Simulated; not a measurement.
# ZrSi3N3: from a guess to a relaxed structure, part 3 of 3

Aim: relax a trial structure of ZrSi3N3 and see where it ends.

DFT PBE, scalar-relativistic, plane waves, PAW. The steps go on from the part before.

### 4 Spin check on a coarse mesh

File input.yaml:

```yaml
crystal:
  lattice:
    - [4.1488807808, 0.0, 0.0]
    - [0.0, 4.1488807808, 0.0]
    - [0.0, 0.0, 7.3536352796]
  atoms:
    - { symbol: Zr, position: [0.0, 0.0, 0.2066548992], spin: 1.0 }
    - { symbol: Si, position: [0.5, 0.0, 0.8706620779] }
    - { symbol: Si, position: [0.0, 0.5, 0.8706620779] }
    - { symbol: Si, position: [0.0, 0.0, 0.692794049] }
    - { symbol: "N", position: [0.5, 0.0, 0.0973004807] }
    - { symbol: "N", position: [0.0, 0.5, 0.0973004807] }
    - { symbol: "N", position: [0.0, 0.0, 0.4720339047] }
basis:
  ecutwfc: 420
kpoints:
  mp_grid: { grid: [4, 4, 4] }
hamiltonian:
  xc: pbe
scf:
  occupations: { method: gaussian, width: 0.1 }
  lower_state_search: "off"
output:
  forces: true
  stress: true
  eigenvalues: true
  populations: true
magnetization:
  spin_polarized: true
```

On the command line:

```
$ dft run input.yaml --threads 1 --pin off --max-ram 2560MiB --backend cpu --events-out ev --progress --plain --runs-dir out
```

The program printed, cut to the lines that bear on the results:

```text
[...]
SCF converged after 21 iterations
Magnetization: -0.0000 μB (19.5000 up, 19.5000 down)
Absolute magnetization: 0.0000 μB (∫|ρ↑−ρ↓|, with the PAW one-centre terms)
Spin contamination: 0.0000 ħ² per cell (⟨S²⟩ above its minimum at these occupations)
[...]
Free energy (F): -7244.490454 eV
[...]
E sigma→0 (E₀):  -7244.480143 eV
Entropy (-TS):   -0.020623 eV (-2.946 meV/atom)
Fermi energy:    5.229582 eV
[...]
  P = ⅓ Tr σ = -0.0168 GPa (-0.168 kbar)
--- Band table (eV; the first three rows and the last of 36) ---
[... band rows left out ...]
[...]
--- Löwdin populations: 7 sites ---
  site symbol       q [e]    m [muB]
     0     Zr     10.7276     0.0000
     1     Si      3.5609     0.0000
     2     Si      3.5609     0.0000
     3     Si      3.4379    -0.0000
     4      N      5.7635    -0.0000
     5      N      5.7635    -0.0000
     6      N      5.7563     0.0000
  spilling = 0.011008 (of n_electrons = 39.000000)
```

Wall time 31 s (1 thread of Arm Neoverse V1, shared host); peak memory 0.39 GiB.

Per atom:

```csv
atom,Löwdin electrons
Zr1,10.73
Si2,3.56
Si3,3.56
Si4,3.44
N5,5.76
N6,5.76
N7,5.76
```

The Löwdin counts miss 0.43 of the 39 electrons, which the atomic orbitals do not span, so they are no charges.

The same cell is solved with trial moments on Zr. The largest site moment that stays is 0.00 μB and the cell's total 0.00 μB. The workflow keeps spin only above 0.25 μB on a site, so the next run goes without spin.

### 5 Final relaxation

The end of the coarse run is made exact in the group found at a tolerance of 0.06 Å and reduced to its primitive cell.

Changes to input.yaml since step 4:

```diff
@@ -6,3 +6,3 @@
   atoms:
-    - { symbol: Zr, position: [0.0, 0.0, 0.2066548992], spin: 1.0 }
+    - { symbol: Zr, position: [0.0, 0.0, 0.2066548992] }
     - { symbol: Si, position: [0.5, 0.0, 0.8706620779] }
@@ -16,3 +16,3 @@
 kpoints:
-  mp_grid: { grid: [4, 4, 4] }
+  mp_grid: { grid: [10, 10, 6] }
 hamiltonian:
@@ -21,3 +21,2 @@
   occupations: { method: gaussian, width: 0.1 }
-  lower_state_search: "off"
 output:
@@ -26,4 +25,10 @@
   eigenvalues: true
-  populations: true
-magnetization:
-  spin_polarized: true
+  write_density: true
+  write_potential: true
+  elf: true
+  volumetric_format: npy
+relax:
+  adjacent_minimum: "off"
+  f_tol: 0.01
+  max_steps: 80
+  cell: { stress_tol: 0.05 }
```

On the command line:

```
$ dft run input.yaml --threads 1 --pin off --max-ram 2560MiB --backend cpu --events-out ev --progress --plain --runs-dir out
```

The program printed:

```text
Warning: RAYON_NUM_THREADS=1 ignored (pool sized by the plan → 1); use --threads N
Engine: dft, aarch64-unknown-linux-gnu
Pseudopotentials: kind: paw
Pseudopotential: Zr, paw, valence charge 12, recommended cutoff 420 eV (normal), Zr.paw
Pseudopotential: Si, paw, valence charge 4, recommended cutoff 420 eV (normal), Si.paw
Pseudopotential: N, paw, valence charge 5, recommended cutoff 420 eV (normal), N.paw
Functional definition: PBE
  parameter kappa = 0.804
  parameter beta = 0.06672455060314922
  exchange = pbe_x(kappa = kappa, mu = beta*pi^2/3)
  correlation = pbe_c(beta = beta)
Crystal: 7 atoms, lattice volume = 126.580 Å³
Basis set: ecut = 420 eV, 2465 PW (Γ), exchange–correlation on 60×60×100 points (8 copies of the dense FFT grid, shifted against one another)
Bands: 27, of which v1, the nominal top of the filled ones, is band 20 counted from 1 (19 counted from 0)
Symmetry: 8 space group operations
Space group: P4mm (ITA 99), of the structure as read, at distance tolerance 5.0e-5 Å
k-points: 84 of 600 (time reversal used)
Non-local potential: Zr, projectors of the file, l = 0: 3, l = 1: 2, l = 2: 2, l = 3: 2
Non-local potential: Si, projectors of the file, l = 0: 2, l = 1: 2, l = 2: 2
Non-local potential: N, projectors of the file, l = 0: 2, l = 1: 2, l = 2: 1
PAW form: soft (Blöchl's): semilocal exchange-correlation on the pseudo side does not see the compensation charge
PAW one-centre angular grid: Zr, 590 points (default); XC on 64 Gauss nodes
PAW one-centre angular grid: Si, 110 points (default); XC on 64 Gauss nodes
PAW one-centre angular grid: N, 110 points (default); XC on 64 Gauss nodes
Initial density: superposition of atomic densities (neutral atoms: chi_scale 0, normalization atom), corrected by the library's trained network
Initial wavefunctions: pseudopotential atomic-orbital guess
Functional: x = pbe(κ = 0.804, μ = 0.2195149727645171), c = pbe(β = 0.06672455060314922)
SCF iter   1: F=—  HF=-7244.525452 eV  |F-HF|=—  |Δ(HF+E_count)|=         —  Δρ=6.08e-3  dr2=1.01e-1  ethr=1.77e-3  ⟨swp⟩=7.1  Hψ=12211  notcnv=0
preconditioner: auto → LDOS  [metal: Δε(μ)=0.035 eV  Ē_g=8.939 eV  σ=0.100 eV  W_gap=0.19  n_scr=20 (ndim 8)  ℏωp=18.4 eV  f_vac=0.107  D(μ)=0.75/eV (n_scr^D=2)  β→1.0]
SCF iter   2: F=—  HF=-7244.537027 eV  |F-HF|=—  |Δ(HF+E_count)|=   1.16e-2  Δρ=6.82e-3  dr2=1.85e-1  ethr=2.60e-4  ⟨swp⟩=2.5  Hψ=4545  notcnv=0  defer=181
SCF iter   3: F=—  HF=-7244.508456 eV  |F-HF|=—  |Δ(HF+E_count)|=   2.86e-2  Δρ=8.28e-4  dr2=1.91e-3  ethr=2.60e-4  ⟨swp⟩=2.0  Hψ=3608  notcnv=0  defer=181
SCF iter   4: F=—  HF=-7244.508305 eV  |F-HF|=—  |Δ(HF+E_count)|=   1.50e-4  Δρ=3.07e-4  dr2=1.45e-4  ethr=4.91e-6  ⟨swp⟩=2.0  Hψ=3400  notcnv=0  defer=80
SCF iter   5: F=—  HF=-7244.508300 eV  |F-HF|=—  |Δ(HF+E_count)|=   5.64e-6  Δρ=1.12e-4  dr2=2.15e-5  ethr=3.72e-7  ⟨swp⟩=2.1  Hψ=3279  notcnv=0  defer=80
SCF iter   6: F=—  HF=-7244.508281 eV  |F-HF|=—  |Δ(HF+E_count)|=   1.92e-5  Δρ=3.96e-5  dr2=2.59e-6  ethr=5.51e-8  ⟨swp⟩=2.1  Hψ=3260  notcnv=0  defer=72
SCF iter   7: F=—  HF=-7244.508281 eV  |F-HF|=—  |Δ(HF+E_count)|=   5.45e-7  Δρ=1.32e-5  dr2=1.88e-7  ethr=6.63e-9  ⟨swp⟩=2.0  Hψ=3188  notcnv=0  defer=72
SCF iter   8: F=-7244.508281 eV  HF=-7244.508281 eV  |F-HF|=7.70e-9  |Δ(HF+E_count)|=   1.69e-7  Δρ=2.96e-6  dr2=1.03e-8  ethr=2.56e-10  ⟨swp⟩=14.5  Hψ=16936  notcnv=0
SCF 1 converged in 8 iterations: F = -7244.508281 eV  dr2 = 1.03e-8
relax step   1: F+E_penalty+E_count = -7244.50828135 eV  Δ(F+E_penalty+E_count) = +0.000e0 eV  max|allowed force component| = 1.967e-1 eV/Å  Δτ_max = 0.0000 Å  P = -0.226 GPa  Ω = 126.580 Å³  (8 SCF iters, dr2 threshold 1.00e-7 eV, accepted)
Crystal: 7 atoms, lattice volume = 126.007 Å³
Basis set: ecut = 420 eV, 2433 PW (Γ), exchange–correlation on 60×60×100 points (8 copies of the dense FFT grid, shifted against one another)
Initial density: handed on by an earlier stage of this run
Initial wavefunctions: those handed on with the density
iter 1 solved again at ethr=3.09e-6 eV; its pass at ethr=3.10e-3 eV (dr2=1.20e-3 eV) is discarded
SCF iter   1: F=—  HF=-7244.512277 eV  |F-HF|=—  |Δ(HF+E_count)|=         —  Δρ=9.89e-4  dr2=1.07e-3  ethr=3.09e-6  ⟨swp⟩=2.8  Hψ=14052  notcnv=0
preconditioner: auto → LDOS  [metal: Δε(μ)=0.040 eV  Ē_g=8.922 eV  σ=0.100 eV  W_gap=0.22  n_scr=20 (ndim 8)  ℏωp=18.4 eV  f_vac=0.106  D(μ)=0.73/eV (n_scr^D=2)  β→1.0]
SCF iter   2: F=—  HF=-7244.512249 eV  |F-HF|=—  |Δ(HF+E_count)|=   2.75e-5  Δρ=7.67e-4  dr2=8.87e-4  ethr=2.73e-6  ⟨swp⟩=2.0  Hψ=3818  notcnv=0
SCF iter   3: F=—  HF=-7244.512086 eV  |F-HF|=—  |Δ(HF+E_count)|=   1.63e-4  Δρ=2.02e-4  dr2=8.61e-5  ethr=2.28e-6  ⟨swp⟩=2.0  Hψ=3560  notcnv=0
SCF iter   4: F=—  HF=-7244.511988 eV  |F-HF|=—  |Δ(HF+E_count)|=   9.81e-5  Δρ=4.38e-5  dr2=3.29e-6  ethr=2.21e-7  ⟨swp⟩=2.0  Hψ=3058  notcnv=0
SCF iter   5: F=-7244.511987 eV  HF=-7244.511988 eV  |F-HF|=5.46e-7  |Δ(HF+E_count)|=   2.02e-7  Δρ=1.77e-5  dr2=6.79e-7  ethr=1.79e-9  ⟨swp⟩=11.9  Hψ=18108  notcnv=0
SCF 2 converged in 5 iterations: F = -7244.511987 eV  dr2 = 6.79e-7
relax step   2: F+E_penalty+E_count = -7244.51198723 eV  Δ(F+E_penalty+E_count) = -3.706e-3 eV  max|allowed force component| = 1.466e-1 eV/Å  Δτ_max = 0.0110 Å  P = -0.026 GPa  Ω = 126.007 Å³  energy of the carried Pulay correction = +7.847e-4 eV  (5 SCF iters, dr2 threshold 7.00e-7 eV, accepted)
Crystal: 7 atoms, lattice volume = 126.058 Å³
iter 1 solved again at ethr=4.44e-7 eV; its pass at ethr=3.10e-3 eV (dr2=1.73e-4 eV) is discarded
SCF iter   1: F=—  HF=-7244.512299 eV  |F-HF|=—  |Δ(HF+E_count)|=         —  Δρ=2.96e-4  dr2=1.80e-4  ethr=4.44e-7  ⟨swp⟩=1.6  Hψ=10892  notcnv=0
preconditioner: auto → LDOS  [metal: Δε(μ)=0.036 eV  Ē_g=8.922 eV  σ=0.100 eV  W_gap=0.20  n_scr=20 (ndim 8)  ℏωp=18.4 eV  f_vac=0.107  D(μ)=0.72/eV (n_scr^D=2)  β→1.0]
SCF iter   2: F=—  HF=-7244.512307 eV  |F-HF|=—  |Δ(HF+E_count)|=   8.49e-6  Δρ=4.05e-4  dr2=6.18e-4  ethr=4.44e-7  ⟨swp⟩=2.0  Hψ=3831  notcnv=0
SCF iter   3: F=—  HF=-7244.512173 eV  |F-HF|=—  |Δ(HF+E_count)|=   1.34e-4  Δρ=8.18e-5  dr2=2.42e-5  ethr=4.44e-7  ⟨swp⟩=2.0  Hψ=3824  notcnv=0
SCF iter   4: F=—  HF=-7244.512169 eV  |F-HF|=—  |Δ(HF+E_count)|=   4.30e-6  Δρ=2.14e-5  dr2=8.07e-7  ethr=6.20e-8  ⟨swp⟩=2.0  Hψ=3026  notcnv=0
SCF iter   5: F=-7244.512168 eV  HF=-7244.512168 eV  |F-HF|=1.09e-8  |Δ(HF+E_count)|=   1.27e-7  Δρ=4.32e-6  dr2=1.95e-8  ethr=1.79e-9  ⟨swp⟩=10.6  Hψ=16761  notcnv=0
SCF 3 converged in 5 iterations: F = -7244.512168 eV  dr2 = 1.95e-8
relax step   3: F+E_penalty+E_count = -7244.51216845 eV  Δ(F+E_penalty+E_count) = -1.812e-4 eV  max|allowed force component| = 4.407e-2 eV/Å  Δτ_max = 0.0019 Å  P = -0.030 GPa  Ω = 126.058 Å³  energy of the carried Pulay correction = +7.152e-4 eV  (5 SCF iters, dr2 threshold 7.00e-7 eV, accepted)
Crystal: 7 atoms, lattice volume = 126.047 Å³
iter 1 solved again at ethr=8.59e-8 eV; its pass at ethr=3.10e-3 eV (dr2=3.35e-5 eV) is discarded
SCF iter   1: F=—  HF=-7244.512299 eV  |F-HF|=—  |Δ(HF+E_count)|=         —  Δρ=1.30e-4  dr2=3.25e-5  ethr=8.59e-8  ⟨swp⟩=1.2  Hψ=10736  notcnv=0
preconditioner: auto → LDOS  [metal: Δε(μ)=0.037 eV  Ē_g=8.921 eV  σ=0.100 eV  W_gap=0.21  n_scr=20 (ndim 8)  ℏωp=18.4 eV  f_vac=0.107  D(μ)=0.73/eV (n_scr^D=2)  β→1.0]
SCF iter   2: F=—  HF=-7244.512233 eV  |F-HF|=—  |Δ(HF+E_count)|=   6.57e-5  Δρ=2.28e-4  dr2=1.28e-4  ethr=8.33e-8  ⟨swp⟩=2.3  Hψ=3940  notcnv=0
SCF iter   3: F=—  HF=-7244.512206 eV  |F-HF|=—  |Δ(HF+E_count)|=   2.65e-5  Δρ=2.29e-5  dr2=2.34e-6  ethr=8.33e-8  ⟨swp⟩=2.0  Hψ=3486  notcnv=0
SCF iter   4: F=-7244.512206 eV  HF=-7244.512206 eV  |F-HF|=9.48e-8  |Δ(HF+E_count)|=   4.57e-7  Δρ=6.66e-6  dr2=1.08e-7  ethr=3.11e-10  ⟨swp⟩=8.3  Hψ=16599  notcnv=0
SCF 4 converged in 4 iterations: F = -7244.512206 eV  dr2 = 1.08e-7
relax step   4: F+E_penalty+E_count = -7244.51220582 eV  Δ(F+E_penalty+E_count) = -3.737e-5 eV  max|allowed force component| = 1.573e-3 eV/Å  Δτ_max = 0.0008 Å  P = -0.006 GPa  Ω = 126.047 Å³  energy of the carried Pulay correction = +7.298e-4 eV  (4 SCF iters, dr2 threshold 1.21e-7 eV, accepted)
Initial wavefunctions: pseudopotential atomic-orbital guess (no wavefunctions were taken with the density)
iter 1 solved again at ethr=2.53e-6 eV; its pass at ethr=3.10e-3 eV (dr2=9.87e-4 eV) is discarded
SCF iter   1: F=—  HF=-7244.511567 eV  |F-HF|=—  |Δ(HF+E_count)|=         —  Δρ=2.83e-5  dr2=3.09e-7  ethr=2.53e-6  ⟨swp⟩=2.9  Hψ=17119  notcnv=0
eigensolver tolerance schedule: the retry pair's looser diagonalisation over-reported the residual by 3194.19 of it (diagonalisation noise at an unbounded share of the residual, at the tolerance the schedule requests for it); recorded, not acted on — ethr = c·dr2/N_el stays at c = 1.0e-1
preconditioner: auto → LDOS  [metal: Δε(μ)=0.037 eV  Ē_g=8.920 eV  σ=0.100 eV  W_gap=0.20  n_scr=20 (ndim 8)  ℏωp=18.4 eV  f_vac=0.107  D(μ)=0.72/eV (n_scr^D=2)  β→1.0]
SCF iter   2: F=—  HF=-7244.511489 eV  |F-HF|=—  |Δ(HF+E_count)|=   7.81e-5  Δρ=2.43e-5  dr2=1.23e-6  ethr=7.92e-10  ⟨swp⟩=3.7  Hψ=5677  notcnv=0
SCF iter   3: F=—  HF=-7244.511488 eV  |F-HF|=—  |Δ(HF+E_count)|=   2.72e-7  Δρ=6.77e-6  dr2=7.14e-8  ethr=7.92e-10  ⟨swp⟩=2.0  Hψ=3825  notcnv=0
SCF iter   4: F=—  HF=-7244.511488 eV  |F-HF|=—  |Δ(HF+E_count)|=   7.90e-9  Δρ=3.34e-6  dr2=2.44e-8  ethr=1.83e-10  ⟨swp⟩=2.0  Hψ=3102  notcnv=0
SCF iter   5: F=—  HF=-7244.511488 eV  |F-HF|=—  |Δ(HF+E_count)|=   1.13e-9  Δρ=1.21e-6  dr2=2.97e-9  ethr=6.27e-11  ⟨swp⟩=2.1  Hψ=2841  notcnv=0
SCF iter   6: F=—  HF=-7244.511488 eV  |F-HF|=—  |Δ(HF+E_count)|=  4.62e-10  Δρ=2.20e-7  dr2=7.35e-11  ethr=7.62e-12  ⟨swp⟩=2.2  Hψ=3233  notcnv=0
SCF iter   7: F=-7244.511488 eV  HF=-7244.511488 eV  |F-HF|=3.64e-12  |Δ(HF+E_count)|=  9.09e-12  Δρ=3.20e-8  dr2=2.28e-12  ethr=1.00e-12  ⟨swp⟩=6.8  Hψ=10965  notcnv=0
SCF 5 converged in 7 iterations: F = -7244.511488 eV  dr2 = 2.28e-12
relax step   5: F+E_penalty+E_count = -7244.51148846 eV  Δ(F+E_penalty+E_count) = +7.174e-4 eV  max|allowed force component| = 1.912e-3 eV/Å  Δτ_max = 0.0000 Å  P = -0.016 GPa  Ω = 126.047 Å³  stress off target by 1.93e-2 GPa  SCF on the basis re-selected at this cell (its energy is not comparable with the rows above)  (7 SCF iters)
basis re-selected at this cell: Δ(F+E_penalty+E_count) = +7.174e-4 eV, ΔP = -0.010 GPa vs the last step (what re-selecting the basis moved, of the pressure what is left beyond the Pulay correction that the steps carried, after the strain that the cell walked since its last selection, with what the two solves' SCF thresholds leave and, on support functions, any second-order correction that the steps lacked; it is no measure of the basis error at this ecutwfc). This SCF's stress stands 1.93e-2 GPa from its target on what of the cell is left free (relax.cell.stress_tol is 5.00e-2 GPa) and its largest allowed force component is 1.91e-3 eV/Å (relax.f_tol is 1.00e-2 eV/Å): within both
SCF converged after 7 iterations
Free energy (F): -7244.511488 eV
Harris-Foulkes:  -7244.511488 eV  (|F-HF|=3.64e-12)
Internal energy: -7244.507864 eV  (E = F + TS)
E sigma→0 (E₀):  -7244.509676 eV
Entropy (-TS):   -0.003624 eV (-0.518 meV/atom)
Fermi energy:    5.539133 eV
--- Per-component energies (eV) ---
  E_band       = -214.632647
  E_kinetic    = 845.850143
  E_local      = -2505.816575  (includes V_loc(G=0)·N_el)
  E_nonlocal   = 292.255242
  E_hartree    = 927.739573
  E_xc         = -507.256111
  E_vxc        = -559.529324  (∫ρ·V_xc dr)
  E_paw        = -4872.307283  (= ΣΔE_a)
  E_vpaw       = -142.871614  (= ΣTr[D̂ρ^β])
  E_aug_tail   = 0.000331  (compensation charges beyond the density's cutoff)
  E_ewald      = -1424.973184
  E_smearing   = -0.003624  (= −TS)
  E_closure    = -0.000000  (closes the sum)
  Σ components = -7244.511488   (vs F -7244.511488, Δ=0.00e0)
--- Forces (eV/Å), atoms counted from 1 ---
  atom   1  Zr    -0.00000000     0.00000000    -0.00190963
  atom   2  Si     0.00000000     0.00000000     0.00087966
  atom   3  Si    -0.00000000     0.00000000     0.00087966
  atom   4  Si    -0.00000000     0.00000000     0.00014195
  atom   5  N      0.00000000     0.00000000     0.00062968
  atom   6  N     -0.00000000     0.00000000     0.00062968
  atom   7  N     -0.00000000     0.00000000    -0.00123452
  max |Σ_I F_I| component: 1.65e-5 eV/Å
--- Stress (GPa, compression-positive) ---
       -0.014242       0.000000      -0.000000
        0.000000      -0.014242       0.000000
       -0.000000       0.000000      -0.019333
  P = ⅓ Tr σ = -0.0159 GPa (-0.159 kbar)
--- Band table (eV; the first three rows and the last of 84) ---
  k-point 0: bands = ["-42.7636", "-21.0535", "-20.7898", "-20.7898", "-9.5612", "-8.1991", "-8.0793", "-4.6874", "0.0011", "0.6866", "0.9718", "0.9718", "2.0324", "2.8526", "2.8526", "4.0158", "4.8121", "4.8121", "5.1999", "5.1999", "5.4864", "7.0706", "8.4333", "9.9015", "9.9015", "10.5117", "11.0471"]
  k-point 1: bands = ["-42.7636", "-21.0535", "-20.7898", "-20.7898", "-9.5456", "-8.1992", "-8.1049", "-4.6878", "0.0886", "0.6835", "0.9454", "0.9454", "1.9449", "2.9645", "2.9645", "4.0263", "4.7137", "4.7137", "5.1653", "5.1653", "5.5519", "6.9302", "8.4346", "9.9312", "9.9312", "10.4933", "11.1262"]
  k-point 2: bands = ["-42.7636", "-21.0536", "-20.7898", "-20.7898", "-9.5128", "-8.1991", "-8.1574", "-4.6887", "0.2920", "0.6773", "0.8971", "0.8971", "1.7436", "3.2375", "3.2375", "4.0473", "4.4370", "4.4370", "5.1277", "5.1277", "5.6760", "6.6964", "8.4373", "9.9782", "9.9782", "10.2924", "11.3055"]
  k-point 83: bands = ["-42.7590", "-21.0319", "-20.8836", "-20.8836", "-8.4797", "-8.4797", "-8.0006", "-3.0059", "-1.4055", "-1.4055", "0.4535", "1.5078", "2.1286", "2.4173", "2.4173", "2.8598", "3.7147", "3.7806", "3.7806", "5.9290", "7.0645", "8.8419", "8.8419", "9.5466", "10.6670", "10.6670", "10.8829"]
--- Relaxed structure (4 steps of the walk, 4 accepted, 1 SCFs on fresh bases) ---
  F+E_penalty+E_count = -7244.51148846 eV   max|allowed force component| = 1.912e-3 eV/Å   (the final SCF, on the basis selected at the relaxed cell)
  cell:  # Å, volume = 126.0471 Å³
    - [4.1323622612414885, 0.0, -8.593640897423368e-33]
    - [0.0, 4.1323622612414885, 0.0]
    - [-1.5231698432009542e-32, 0.0, 7.3813520589093535]
  atoms:
    - { symbol: Zr, position: [6.233605926763149e-34, 0.0, 0.20673243003266006] }
    - { symbol: Si, position: [0.5, 0.0, 0.8716226727999455] }
    - { symbol: Si, position: [-1.1936692200184798e-34, 0.5, 0.8716226727999455] }
    - { symbol: Si, position: [-2.39396993570372e-33, 0.0, 0.6913810777977234] }
    - { symbol: N, position: [0.5, 0.0, 0.09711318156263796] }
    - { symbol: N, position: [-8.620944366800098e-34, 0.5, 0.09711318156263796] }
    - { symbol: N, position: [2.0557636566984884e-34, 0.0, 0.47182275354444947] }
```

Run time: 3.1 min. Hardware: 1 thread of Arm Neoverse V1, shared host; peak memory 0.52 GiB.

Relaxation path:

| step | E - E(step 1) (eV/cell) | largest force component (eV/Å) | pressure (GPa) | volume (Å³) |
| --- | --- | --- | --- | --- |
| 1 | 0.0000 | 0.1967 | -0.23 | 126.58 |
| 2 | -0.0037 | 0.1466 | -0.03 | 126.01 |
| 3 | -0.0039 | 0.0441 | -0.03 | 126.06 |
| 4 | -0.0039 | 0.0016 | -0.01 | 126.05 |
| 5 | -0.0032 | 0.0019 | -0.02 | 126.05 |

Step 1 is the start. Step 5 repeats the geometry before it on a plane-wave basis chosen anew for that cell, so its energy need not be comparable with the rows above.

|  | before | after | change |
| --- | --- | --- | --- |
| a (Å) | 4.149 | 4.132 | -0.4 % |
| b (Å) | 4.149 | 4.132 | -0.4 % |
| c (Å) | 7.354 | 7.381 | +0.4 % |
| volume (Å³/atom) | 18.08 | 18.01 | -0.4 % |
| shortest distance (Å) | 1.623 | 1.621 | -0.2 % |
| space group (0.01 Å) | P4mm | P4mm | same |

Forces and stress were held to the start's 8 operations: a distortion of lower symmetry was not tested.

Density in a lattice plane of the grid's cell (edges 4.13 and 7.38 Å, at 0.000 of the third edge), which holds Zr and Si and N.

Ten even steps from '0' (0.02 e/Å³) to '9' (4.03 e/Å³):
```
00000111110000
00000000000000
00000000000000
00011100011100
00110000000110
00000000000000
00000000000000
21100000000011
54200000000024
87310000000137
97310000000137
54200000000024
21100000000011
54200000000024
99610000000169
79720112110279
98411357531148
43111489841113
00001367631000
00000133310000
```
Columns run along the first of these edges and rows up along the second, over one cell in 14 and 20 even steps from the bottom left corner. Atoms in the plane (fractional): Zr at (0.00, 0.21), Si at (0.50, 0.87), Si at (1.00, 0.69), N at (0.50, 0.10), N at (0.00, 0.47).

ELF in the same plane.

Values, 12 rows by 6 columns:
```
0.12 0.23 0.34 0.22 0.34 0.23
0.42 0.66 0.79 0.47 0.79 0.66
0.23 0.77 0.85 0.74 0.85 0.77
0.32 0.36 0.42 0.33 0.42 0.36
0.81 0.72 0.19 0.02 0.19 0.72
0.21 0.79 0.38 0.01 0.38 0.79
0.66 0.83 0.39 0.01 0.39 0.83
0.38 0.21 0.05 0.05 0.05 0.21
0.41 0.76 0.14 0.63 0.14 0.76
0.45 0.67 0.73 0.81 0.73 0.67
0.70 0.17 0.81 0.09 0.81 0.17
0.02 0.13 0.70 0.84 0.70 0.13
```
Columns run along the first of these edges and rows up along the second, over one cell in 6 and 12 even steps from the bottom left corner. Atoms in the plane (fractional): Zr at (0.00, 0.21), Si at (0.50, 0.87), Si at (1.00, 0.69), N at (0.50, 0.10), N at (0.00, 0.47).

Both are smooth fields of the valence electrons: close to the nuclei they are not physical.

The highest ELF values outside the cores: 0.89 on the Si–Si line, 0.9 Å from Si; 0.86 in the shell around N, 0.7 Å from N; 0.85 beside N, off the lines to its neighbours, 0.7 Å from N.

### 6 Outcome

This closing draws on all 3 parts. Changes of volume or cell count from the first structure of part 1.

| quantity | value |
| --- | --- |
| symmetry at the end (tolerance 0.05 Å) | space group P4mm (No. 99) |
| conventional cell | a = 4.132 Å, b = 4.132 Å, c = 7.381 Å, α = 90.00°, β = 90.00°, γ = 90.00° |
| volume | 18.01 Å³/atom |
| energy over the elements (uncorrected; H, N, O, F and Cl as molecules) | -0.17 eV/atom |
| gap on the mesh | none (metal) |

**Reading.** The space group P4mm (No. 99) is kept, and the volume per atom grows by 65.1 % from the first guess. It lies below the elements, which doesn't yet make it stable: competing phases were not computed in this session. No finished test with a distortion of lower symmetry is shown, so the end may be a saddle point. A spin-polarised run here lost its starting moments, which speaks against magnetism, though one start doesn't rule it out. Where forces pass 15 eV/Å atoms stand far too close, the PAW spheres overlap strongly and those numbers are rough. Other magnetic orders were not searched.
